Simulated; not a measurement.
# Filling a Woods-Saxon well (radius 1.59 bohr*, depth 55.2 hartree*, edge 0.066 bohr*), 25 to 31 electrons, part 2 of 3

a radial solver, non-relativistic spin-polarised Kohn-Sham, LDA (Slater exchange, Perdew-Wang correlation), spherically averaged shells. Earlier steps stand in the parts before.

## 5. Electron number 28

Next run: add 1f down. The run's settings:

```ini
kind = woods-saxon
xc = PW
radius = 1.59  # bohr
depth = 55.2  # hartree
edge = 0.066  # bohr
z = 0  # e
electrons = 28
background = 0  # e
configuration = 1s2 1p6 1d10 2s(up 1, down 0) 1f(up 7, down 2)
```

Main fields of the result record, rounded:

```text
{
  "status": "converged",
  "energy_total [hartree]": -1055.65347,
  "energy_kinetic [hartree]": 158.2343,
  "energy_external [hartree]": -1506.148,
  "energy_hartree [hartree]": 320.9094,
  "energy_xc [hartree]": -28.64889,
  "energy_background [hartree]": 0.0,
  "orbitals [level, occupation, hartree, mean radius in bohr]": [
    ["1s up", 1, -30.098, 0.994272],
    ["1p up", 3, -28.8351, 1.07512],
    ["1d up", 5, -26.8865, 1.13269],
    ["2s up", 1, -24.2655, 0.763655],
    ["1f up", 7, -24.3499, 1.17776],
    ["1s down", 1, -29.9401, 0.996582],
    ["1p down", 3, -28.6852, 1.07499],
    ["1d down", 5, -26.7361, 1.13237],
    ["1f down", 2, -24.1978, 1.17759]
  ],
  "r2_mean [bohr^2]": 1.297992,
  "mag [bohr magneton]": 6,
  "err": 1.2e-10
}
```

Next run: add 2s down. Changed: configuration = 1s2 1p6 1d10 2s2 1f(up 7, down 1).

Result:

```text
{
  "status": "converged",
  "energy_total [hartree]": -1055.43415,
  "energy_kinetic [hartree]": 156.6296,
  "energy_external [hartree]": -1506.184,
  "energy_hartree [hartree]": 322.6479,
  "energy_xc [hartree]": -28.52721,
  "energy_background [hartree]": 0.0,
  "orbitals [level, occupation, hartree, mean radius in bohr]": [
    ["1s up", 1, -29.9895, 1.00824],
    ["1p up", 3, -28.7701, 1.08088],
    ["1d up", 5, -26.8452, 1.13557],
    ["2s up", 1, -23.9382, 0.765485],
    ["1f up", 7, -24.3229, 1.17936],
    ["1s down", 1, -29.8475, 1.00335],
    ["1p down", 3, -28.613, 1.07872],
    ["1d down", 5, -26.679, 1.13464],
    ["2s down", 1, -23.8675, 0.767021],
    ["1f down", 1, -24.1518, 1.17906]
  ],
  "r2_mean [bohr^2]": 1.280651,
  "mag [bohr magneton]": 6,
  "err": 2.3e-10
}
```

Next run: add 1g up. Changed: configuration = 1s2 1p6 1d10 2s(up 1, down 0) 1f(up 7, down 1) 1g(up 1, down 0).

Result:

```text
{
  "status": "converged",
  "energy_total [hartree]": -1052.76616,
  "energy_kinetic [hartree]": 161.1952,
  "energy_external [hartree]": -1505.762,
  "energy_hartree [hartree]": 320.6122,
  "energy_xc [hartree]": -28.81141,
  "energy_background [hartree]": 0.0,
  "orbitals [level, occupation, hartree, mean radius in bohr]": [
    ["1s up", 1, -30.1304, 0.99448],
    ["1p up", 3, -28.8683, 1.07514],
    ["1d up", 5, -26.9198, 1.13264],
    ["2s up", 1, -24.2924, 0.763521],
    ["1f up", 7, -24.383, 1.17768],
    ["1g up", 1, -21.3145, 1.21491],
    ["1s down", 1, -29.9272, 0.994826],
    ["1p down", 3, -28.6669, 1.07406],
    ["1d down", 5, -26.714, 1.13183],
    ["1f down", 1, -24.173, 1.17727]
  ],
  "r2_mean [bohr^2]": 1.300381,
  "mag [bohr magneton]": 8,
  "err": 1.2e-10
}
```

Next run: move 1f down to 2s down: the same state as a run above.

Next run: move 2s up to 1f down. Changed: configuration = 1s2 1p6 1d10 1f(up 7, down 3).

Result:

```text
{
  "status": "converged",
  "energy_total [hartree]": -1055.53147,
  "energy_kinetic [hartree]": 159.804,
  "energy_external [hartree]": -1506.083,
  "energy_hartree [hartree]": 319.4716,
  "energy_xc [hartree]": -28.72397,
  "energy_background [hartree]": 0.0,
  "orbitals [level, occupation, hartree, mean radius in bohr]": [
    ["1s up", 1, -30.1681, 0.986173],
    ["1p up", 3, -28.8802, 1.07089],
    ["1d up", 5, -26.9142, 1.13025],
    ["1f up", 7, -24.3656, 1.17627],
    ["1s down", 1, -30.0787, 0.982649],
    ["1p down", 3, -28.7794, 1.0694],
    ["1d down", 5, -26.8071, 1.12962],
    ["1f down", 3, -24.2552, 1.17606]
  ],
  "r2_mean [bohr^2]": 1.315096,
  "mag [bohr magneton]": 4,
  "err": 4.4e-11
}
```

Next run: move 2s up to 2s down. Changed: configuration = 1s2 1p6 1d10 2s(up 0, down 1) 1f(up 7, down 2).

Result:

```text
{
  "status": "converged",
  "energy_total [hartree]": -1055.5942,
  "energy_kinetic [hartree]": 158.2464,
  "energy_external [hartree]": -1506.143,
  "energy_hartree [hartree]": 320.8956,
  "energy_xc [hartree]": -28.59271,
  "energy_background [hartree]": 0.0,
  "orbitals [level, occupation, hartree, mean radius in bohr]": [
    ["1s up", 1, -30.0578, 1.00065],
    ["1p up", 3, -28.8155, 1.07677],
    ["1d up", 5, -26.874, 1.13314],
    ["1f up", 7, -24.3397, 1.17785],
    ["1s down", 1, -29.9854, 0.989887],
    ["1p down", 3, -28.7087, 1.07326],
    ["1d down", 5, -26.7523, 1.13191],
    ["2s down", 1, -24.2084, 0.765342],
    ["1f down", 2, -24.2116, 1.17751]
  ],
  "r2_mean [bohr^2]": 1.298112,
  "mag [bohr magneton]": 4,
  "err": 1.4e-10
}
```

| candidate | configuration | above the lowest (hartree*) |
| --- | --- | --- |
| add 1f down | 1s2 1p6 1d10 2s(up 1, down 0) 1f(up 7, down 2) | lowest |
| add 2s down | 1s2 1p6 1d10 2s2 1f(up 7, down 1) | 0.219 |
| add 1g up | 1s2 1p6 1d10 2s(up 1, down 0) 1f(up 7, down 1) 1g(up 1, down 0) | 2.89 |
| move 1f down to 2s down | 1s2 1p6 1d10 2s2 1f(up 7, down 1) | 0.219 |
| move 2s up to 1f down | 1s2 1p6 1d10 1f(up 7, down 3) | 0.122 |
| move 2s up to 2s down | 1s2 1p6 1d10 2s(up 0, down 1) 1f(up 7, down 2) | 0.0593 |

The series goes on from 1s2 1p6 1d10 2s(up 1, down 0) 1f(up 7, down 2).

From the same record, its empty bound levels (hartree) and its density (bohr, e/bohr³):

```text
empty: [["2p up", -20.8], ["1g up", -21.282], ["2d up", -16.878], ["2s down", -24.02], ["2p down", -20.626], ["1g down", -21.129], ["2d down", -16.736]]
r: [0.04557, 0.1601, 0.2746, 0.3891, 0.5036, 0.6181, 0.7327, 0.8472, 0.9617, 1.076, 1.191, 1.305, 1.42, 1.534, 1.649, 1.763, 1.878, 1.992, 2.107, 2.221]
n: [1.315, 1.26, 1.171, 1.102, 1.124, 1.306, 1.68, 2.201, 2.716, 2.972, 2.728, 1.954, 0.9639, 0.2818, 0.04575, 0.005504, 0.000604, 6.865e-05, 7.866e-06, 9.365e-07]
```

## 6. Electron number 29

Next run: add 1f down. The run's settings:

```ini
kind = woods-saxon
xc = PW
radius = 1.59  # bohr
depth = 55.2  # hartree
edge = 0.066  # bohr
z = 0  # e
electrons = 29
background = 0  # e
configuration = 1s2 1p6 1d10 2s(up 1, down 0) 1f(up 7, down 3)
```

Main fields of the result record, rounded:

```text
{
  "status": "converged",
  "energy_total [hartree]": -1079.48315,
  "energy_kinetic [hartree]": 166.1639,
  "energy_external [hartree]": -1558.884,
  "energy_hartree [hartree]": 343.1272,
  "energy_xc [hartree]": -29.8905,
  "energy_background [hartree]": 0.0,
  "orbitals [level, occupation, hartree, mean radius in bohr]": [
    ["1s up", 1, -29.3026, 0.99742],
    ["1p up", 3, -28.0488, 1.07751],
    ["1d up", 5, -26.1094, 1.13464],
    ["2s up", 1, -23.4716, 0.76305],
    ["1f up", 7, -23.582, 1.1794],
    ["1s down", 1, -29.1706, 1.00068],
    ["1p down", 3, -27.9275, 1.07782],
    ["1d down", 5, -25.9896, 1.13451],
    ["1f down", 3, -23.4614, 1.17931]
  ],
  "r2_mean [bohr^2]": 1.306924,
  "mag [bohr magneton]": 5,
  "err": 1.3e-10
}
```

Next run: add 2s down. Changed: configuration = 1s2 1p6 1d10 2s2 1f(up 7, down 2).

Result:

```text
{
  "status": "converged",
  "energy_total [hartree]": -1079.21847,
  "energy_kinetic [hartree]": 164.5579,
  "energy_external [hartree]": -1558.915,
  "energy_hartree [hartree]": 344.8868,
  "energy_xc [hartree]": -29.74825,
  "energy_background [hartree]": 0.0,
  "orbitals [level, occupation, hartree, mean radius in bohr]": [
    ["1s up", 1, -29.195, 1.01133],
    ["1p up", 3, -27.9842, 1.08324],
    ["1d up", 5, -26.0683, 1.1375],
    ["2s up", 1, -23.1432, 0.764967],
    ["1f up", 7, -23.555, 1.181],
    ["1s down", 1, -29.0795, 1.00744],
    ["1p down", 3, -27.8567, 1.08154],
    ["1d down", 5, -25.9338, 1.13677],
    ["2s down", 1, -23.0862, 0.766146],
    ["1f down", 2, -23.4166, 1.18077]
  ],
  "r2_mean [bohr^2]": 1.290091,
  "mag [bohr magneton]": 5,
  "err": 2.2e-10
}
```

Next run: add 1g up. Changed: configuration = 1s2 1p6 1d10 2s(up 1, down 0) 1f(up 7, down 2) 1g(up 1, down 0).

Result:

```text
{
  "status": "converged",
  "energy_total [hartree]": -1076.57208,
  "energy_kinetic [hartree]": 169.1188,
  "energy_external [hartree]": -1558.495,
  "energy_hartree [hartree]": 342.8245,
  "energy_xc [hartree]": -30.02055,
  "energy_background [hartree]": 0.0,
  "orbitals [level, occupation, hartree, mean radius in bohr]": [
    ["1s up", 1, -29.3349, 0.997629],
    ["1p up", 3, -28.0818, 1.07753],
    ["1d up", 5, -26.1426, 1.13458],
    ["2s up", 1, -23.4984, 0.762917],
    ["1f up", 7, -23.6149, 1.17931],
    ["1g up", 1, -20.5553, 1.21632],
    ["1s down", 1, -29.1589, 0.999029],
    ["1p down", 3, -27.9108, 1.07694],
    ["1d down", 5, -25.9693, 1.134],
    ["1f down", 2, -23.4386, 1.179]
  ],
  "r2_mean [bohr^2]": 1.30922,
  "mag [bohr magneton]": 7,
  "err": 1.3e-10
}
```

Next run: move 1f down to 2s down: the same state as a run above.

Next run: move 2s up to 1f down. Changed: configuration = 1s2 1p6 1d10 1f(up 7, down 4).

Result:

```text
{
  "status": "converged",
  "energy_total [hartree]": -1079.41761,
  "energy_kinetic [hartree]": 167.7315,
  "energy_external [hartree]": -1558.824,
  "energy_hartree [hartree]": 341.6725,
  "energy_xc [hartree]": -29.99778,
  "energy_background [hartree]": 0.0,
  "orbitals [level, occupation, hartree, mean radius in bohr]": [
    ["1s up", 1, -29.372, 0.98937],
    ["1p up", 3, -28.0935, 1.0733],
    ["1d up", 5, -26.1369, 1.13221],
    ["1f up", 7, -23.5975, 1.17791],
    ["1s down", 1, -29.3063, 0.986835],
    ["1p down", 3, -28.0197, 1.07224],
    ["1d down", 5, -26.0587, 1.13176],
    ["1f down", 4, -23.517, 1.17777]
  ],
  "r2_mean [bohr^2]": 1.323509,
  "mag [bohr magneton]": 3,
  "err": 3.7e-11
}
```

Next run: move 2s up to 2s down. Changed: configuration = 1s2 1p6 1d10 2s(up 0, down 1) 1f(up 7, down 3).

Result:

```text
{
  "status": "converged",
  "energy_total [hartree]": -1079.4372,
  "energy_kinetic [hartree]": 166.1732,
  "energy_external [hartree]": -1558.88,
  "energy_hartree [hartree]": 343.1165,
  "energy_xc [hartree]": -29.84697,
  "energy_background [hartree]": 0.0,
  "orbitals [level, occupation, hartree, mean radius in bohr]": [
    ["1s up", 1, -29.2625, 1.0038],
    ["1p up", 3, -28.0291, 1.07917],
    ["1d up", 5, -26.0968, 1.13509],
    ["1f up", 7, -23.5717, 1.17949],
    ["1s down", 1, -29.2146, 0.994058],
    ["1p down", 3, -27.9502, 1.07609],
    ["1d down", 5, -26.0049, 1.13404],
    ["2s down", 1, -23.4273, 0.764316],
    ["1f down", 3, -23.4743, 1.17921]
  ],
  "r2_mean [bohr^2]": 1.307011,
  "mag [bohr magneton]": 3,
  "err": 1.5e-10
}
```

| candidate | configuration | above the lowest (hartree*) |
| --- | --- | --- |
| add 1f down | 1s2 1p6 1d10 2s(up 1, down 0) 1f(up 7, down 3) | lowest |
| add 2s down | 1s2 1p6 1d10 2s2 1f(up 7, down 2) | 0.265 |
| add 1g up | 1s2 1p6 1d10 2s(up 1, down 0) 1f(up 7, down 2) 1g(up 1, down 0) | 2.91 |
| move 1f down to 2s down | 1s2 1p6 1d10 2s2 1f(up 7, down 2) | 0.265 |
| move 2s up to 1f down | 1s2 1p6 1d10 1f(up 7, down 4) | 0.0655 |
| move 2s up to 2s down | 1s2 1p6 1d10 2s(up 0, down 1) 1f(up 7, down 3) | 0.0460 |

Lowest: 1s2 1p6 1d10 2s(up 1, down 0) 1f(up 7, down 3).

## 7. 30 electrons

Next run: add 1f down. The run's settings:

```ini
kind = woods-saxon
xc = PW
radius = 1.59  # bohr
depth = 55.2  # hartree
edge = 0.066  # bohr
z = 0  # e
electrons = 30
background = 0  # e
configuration = 1s2 1p6 1d10 2s(up 1, down 0) 1f(up 7, down 4)
```

Main fields of the result record, rounded:

```text
{
  "status": "converged",
  "energy_total [hartree]": -1102.57609,
  "energy_kinetic [hartree]": 174.0811,
  "energy_external [hartree]": -1611.568,
  "energy_hartree [hartree]": 366.0749,
  "energy_xc [hartree]": -31.16396,
  "energy_background [hartree]": 0.0,
  "orbitals [level, occupation, hartree, mean radius in bohr]": [
    ["1s up", 1, -28.5089, 1.00054],
    ["1p up", 3, -27.2639, 1.07987],
    ["1d up", 5, -25.3336, 1.13655],
    ["2s up", 1, -22.6788, 0.762451],
    ["1f up", 7, -22.8152, 1.18102],
    ["1s down", 1, -28.4014, 1.00467],
    ["1p down", 3, -27.1699, 1.08057],
    ["1d down", 5, -25.2426, 1.13661],
    ["1f down", 4, -22.7244, 1.18099]
  ],
  "r2_mean [bohr^2]": 1.31546,
  "mag [bohr magneton]": 4,
  "err": 1.5e-10
}
```

Next run: add 2s down. Changed: configuration = 1s2 1p6 1d10 2s2 1f(up 7, down 3).

Result:

```text
{
  "status": "converged",
  "energy_total [hartree]": -1102.26715,
  "energy_kinetic [hartree]": 172.4742,
  "energy_external [hartree]": -1611.595,
  "energy_hartree [hartree]": 367.8554,
  "energy_xc [hartree]": -31.00217,
  "energy_background [hartree]": 0.0,
  "orbitals [level, occupation, hartree, mean radius in bohr]": [
    ["1s up", 1, -28.4021, 1.01439],
    ["1p up", 3, -27.1997, 1.08558],
    ["1d up", 5, -25.2927, 1.13941],
    ["2s up", 1, -22.3495, 0.764455],
    ["1f up", 7, -22.7883, 1.18261],
    ["1s down", 1, -28.3119, 1.01141],
    ["1p down", 3, -27.1003, 1.08428],
    ["1d down", 5, -25.1879, 1.13886],
    ["2s down", 1, -22.3053, 0.765325],
    ["1f down", 3, -22.6806, 1.18245]
  ],
  "r2_mean [bohr^2]": 1.299104,
  "mag [bohr magneton]": 4,
  "err": 2e-10
}
```

Next run: add 1g up. Changed: configuration = 1s2 1p6 1d10 2s(up 1, down 0) 1f(up 7, down 3) 1g(up 1, down 0).

Result:

```text
{
  "status": "converged",
  "energy_total [hartree]": -1099.6431,
  "energy_kinetic [hartree]": 177.0302,
  "energy_external [hartree]": -1611.177,
  "energy_hartree [hartree]": 365.7671,
  "energy_xc [hartree]": -31.26354,
  "energy_background [hartree]": 0.0,
  "orbitals [level, occupation, hartree, mean radius in bohr]": [
    ["1s up", 1, -28.5411, 1.00075],
    ["1p up", 3, -27.2968, 1.07989],
    ["1d up", 5, -25.3667, 1.1365],
    ["2s up", 1, -22.7055, 0.762318],
    ["1f up", 7, -22.848, 1.18093],
    ["1g up", 1, -19.7971, 1.21772],
    ["1s down", 1, -28.3908, 1.0031],
    ["1p down", 3, -27.1545, 1.07974],
    ["1d down", 5, -25.2239, 1.13612],
    ["1f down", 3, -22.7033, 1.1807]
  ],
  "r2_mean [bohr^2]": 1.317668,
  "mag [bohr magneton]": 6,
  "err": 1.4e-10
}
```

Next run: move 2s up to 1f down. Changed: configuration = 1s2 1p6 1d10 1f(up 7, down 5).

Result:

```text
{
  "status": "converged",
  "energy_total [hartree]": -1102.56523,
  "energy_kinetic [hartree]": 175.6468,
  "energy_external [hartree]": -1611.514,
  "energy_hartree [hartree]": 364.6035,
  "energy_xc [hartree]": -31.30177,
  "energy_background [hartree]": 0.0,
  "orbitals [level, occupation, hartree, mean radius in bohr]": [
    ["1s up", 1, -28.5776, 0.992538],
    ["1p up", 3, -27.3082, 1.07568],
    ["1d up", 5, -25.3609, 1.13414],
    ["1f up", 7, -22.8306, 1.17954],
    ["1s down", 1, -28.5346, 0.990914],
    ["1p down", 3, -27.2601, 1.07501],
    ["1d down", 5, -25.31, 1.13386],
    ["1f down", 5, -22.7782, 1.17945]
  ],
  "r2_mean [bohr^2]": 1.331561,
  "mag [bohr magneton]": 2,
  "err": 5.7e-11
}
```

Next run: move 2s up to 2s down. Changed: configuration = 1s2 1p6 1d10 2s(up 0, down 1) 1f(up 7, down 4).

Result:

```text
{
  "status": "converged",
  "energy_total [hartree]": -1102.54262,
  "energy_kinetic [hartree]": 174.0879,
  "energy_external [hartree]": -1611.565,
  "energy_hartree [hartree]": 366.0671,
  "energy_xc [hartree]": -31.13228,
  "energy_background [hartree]": 0.0,
  "orbitals [level, occupation, hartree, mean radius in bohr]": [
    ["1s up", 1, -28.4689, 1.00691],
    ["1p up", 3, -27.2442, 1.08153],
    ["1d up", 5, -25.321, 1.13702],
    ["1f up", 7, -22.8049, 1.18112],
    ["1s down", 1, -28.4442, 0.998117],
    ["1p down", 3, -27.1917, 1.07885],
    ["1d down", 5, -25.2571, 1.13613],
    ["2s down", 1, -22.6465, 0.763343],
    ["1f down", 4, -22.7365, 1.18089]
  ],
  "r2_mean [bohr^2]": 1.31552,
  "mag [bohr magneton]": 2,
  "err": 1.7e-10
}
```

Next run: move 1f down to 2s down: the same state as a run above.

| candidate | configuration | above the lowest (hartree*) |
| --- | --- | --- |
| add 1f down | 1s2 1p6 1d10 2s(up 1, down 0) 1f(up 7, down 4) | lowest |
| add 2s down | 1s2 1p6 1d10 2s2 1f(up 7, down 3) | 0.309 |
| add 1g up | 1s2 1p6 1d10 2s(up 1, down 0) 1f(up 7, down 3) 1g(up 1, down 0) | 2.93 |
| move 2s up to 1f down | 1s2 1p6 1d10 1f(up 7, down 5) | 0.0109 |
| move 2s up to 2s down | 1s2 1p6 1d10 2s(up 0, down 1) 1f(up 7, down 4) | 0.0335 |
| move 1f down to 2s down | 1s2 1p6 1d10 2s2 1f(up 7, down 3) | 0.309 |

Lowest: 1s2 1p6 1d10 2s(up 1, down 0) 1f(up 7, down 4). 

(Continued in part 3 of 3.)
